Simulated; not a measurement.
**CHClGaNO (SMILES O=C=[N][GaH][Cl]): HF/STO-3G**

What is the energy change on altering one bond length of CHClGaNO at HF/STO-3G? 

Program for the calculation: unnamed code.

153 further runs of the same task are left out: 153 set aside as unsound or not needed. Runs told in other sessions of the task aren't counted.

## Step 1: Starting point

CHClGaNO has 6 atoms, charge 0, and is taken as a singlet. SMILES: `O=C=[N][GaH][Cl]`. The shape is that of a PBE0-D4/def2-TZVP optimisation. This is one conformer, not always the lowest.

Bond lengths: O1–C2 1.163 Å, C2–N3 1.203 Å, N3–Ga4 1.824 Å, Ga4–Cl5 2.132 Å, Ga4–H6 1.540 Å. Angles: O1–C2–N3 176.4°, C2–N3–Ga4 142.4°, N3–Ga4–Cl5 115.2°, N3–Ga4–H6 121.8°, Cl5–Ga4–H6 123.0°.

## Step 2: The energy at HF/STO-3G

molecule.yaml

```yaml
crystal:
  periodic: [false, false, false]
  atoms:
    - symbol: O
      position_ang: [-0.700200, -2.626600, -0.696700]
    - symbol: C
      position_ang: [-0.691800, -1.486000, -0.467600]
    - symbol: N
      position_ang: [-0.756800, -0.304700, -0.247900]
    - symbol: Ga
      position_ang: [0.248500, 1.124400, 0.275700]
    - symbol: Cl
      position_ang: [2.297400, 0.694600, 0.677800]
    - symbol: H
      position_ang: [-0.354900, 2.534400, 0.412700]
basis:
  gaussian:
    orbitals: STO-3G
hamiltonian:
  xc: hf
accuracy: high
output: {orbitals: {seedname: orbitals}}
```

Command:

```sh
$ dft run molecule.yaml --threads 1 --pin off --max-ram 3480MiB --events-out events.jsonl --progress --plain --runs-dir runs
```

The program printed:

```text
Warning: RAYON_NUM_THREADS=1 ignored (pool sized by the plan → 1); use --threads N
Functional definition: HF
  name "HF"
  exchange = exact_x
  correlation = 0
749 factors; integrals over basis functions are off by at most 3.2e-8 eV
mean field evaluation 1: about -68599.2908 eV, gradient 3.3e1 eV
mean field evaluation 2: about -68599.3772 eV, gradient 3.3e1 eV
mean field evaluation 4: about -68602.7271 eV, gradient 3.2e0 eV
mean field evaluation 8: about -68602.7713 eV, gradient 7.9e-2 eV
mean field evaluation 16: about -68602.7689 eV, gradient 2.1e-8 eV
mean field -68602.76885033 eV, -2521.1052546228 hartree, gradient 2.1e-8 eV, S^2 0.000000; 0 other end points of the search recorded, 0 dependent functions left out
reference -68602.76885033 eV, -2521.1052546228 hartree; 35, 35 occupied and 8, 8 virtual orbitals, 749 factors
Total energy: -68602.76885033 eV, -2521.1052546228 hartree
```

Wall time 0.54 s (1 thread of Arm Neoverse V2, shared host); peak memory 0.1 GiB.

## Step 3: The distorted shape at the same level

in.yaml

```yaml
crystal:
  periodic: [false, false, false]
  atoms:
    - {symbol: O, position_ang: [-0.706920, -3.539041, -0.879972]}
    - {symbol: C, position_ang: [-0.691800, -1.486000, -0.467600]}
    - {symbol: "N", position_ang: [-0.756800, -0.304700, -0.247900]}
    - {symbol: Ga, position_ang: [0.248500, 1.124400, 0.275700]}
    - {symbol: Cl, position_ang: [2.297400, 0.694600, 0.677800]}
    - {symbol: H, position_ang: [-0.354900, 2.534400, 0.412700]}
basis:
  gaussian:
    orbitals: STO-3G
hamiltonian:
  xc: hf
accuracy: high
output: {orbitals: {seedname: orbitals}}
```

Command:

```sh
$ dft run in.yaml --threads 1 --pin off --max-ram 3480MiB --events-out events.jsonl --progress --plain --runs-dir runs
```

The program printed, cut to the lines that bear on the results:

```text
Warning: RAYON_NUM_THREADS=1 ignored (pool sized by the plan → 1); use --threads N
[... 2 set-up lines as earlier in the session ...]
[...]
736 factors; integrals over basis functions are off by at most 3.6e-8 eV
[...]
mean field -68597.79233558 eV, -2520.9223710789 hartree, gradient 3.5e-8 eV, S^2 0.000000; 1 other end points of the search recorded, 0 dependent functions left out
reference -68597.79233558 eV, -2520.9223710789 hartree; 35, 35 occupied and 8, 8 virtual orbitals, 736 factors
Total energy: -68597.79233558 eV, -2520.9223710789 hartree
```

Run time: 1.4 s. Hardware: 1 thread of Arm Neoverse V2, shared host; peak memory 0.099 GiB.

## Step 4: Results

Level: HF/STO-3G.

| quantity | value |
| --- | --- |
| first shape: total energy | -2521.10525 Eh |
| first shape: HOMO energy | -8.45 eV |
| first shape: LUMO energy | 3.86 eV |
| first shape: HOMO–LUMO gap | 12.31 eV |
| distorted shape: total energy | -2520.92237 Eh |
| distorted shape: HOMO energy | -8.79 eV |
| distorted shape: LUMO energy | 3.14 eV |
| distorted shape: HOMO–LUMO gap | 11.93 eV |
| energy change with the O1–C2 bond stretched from 1.163 to 2.094 Å | 4.977 eV |

**Reading.** With the O1–C2 bond stretched from 1.163 to 2.094 Å the energy rises by 4.98 eV (115 kcal/mol). The first shape isn't relaxed at this level, so the change isn't measured from a minimum. A restricted reference can't describe the breaking bond well at this length. The minimal basis adds a large error of its own.
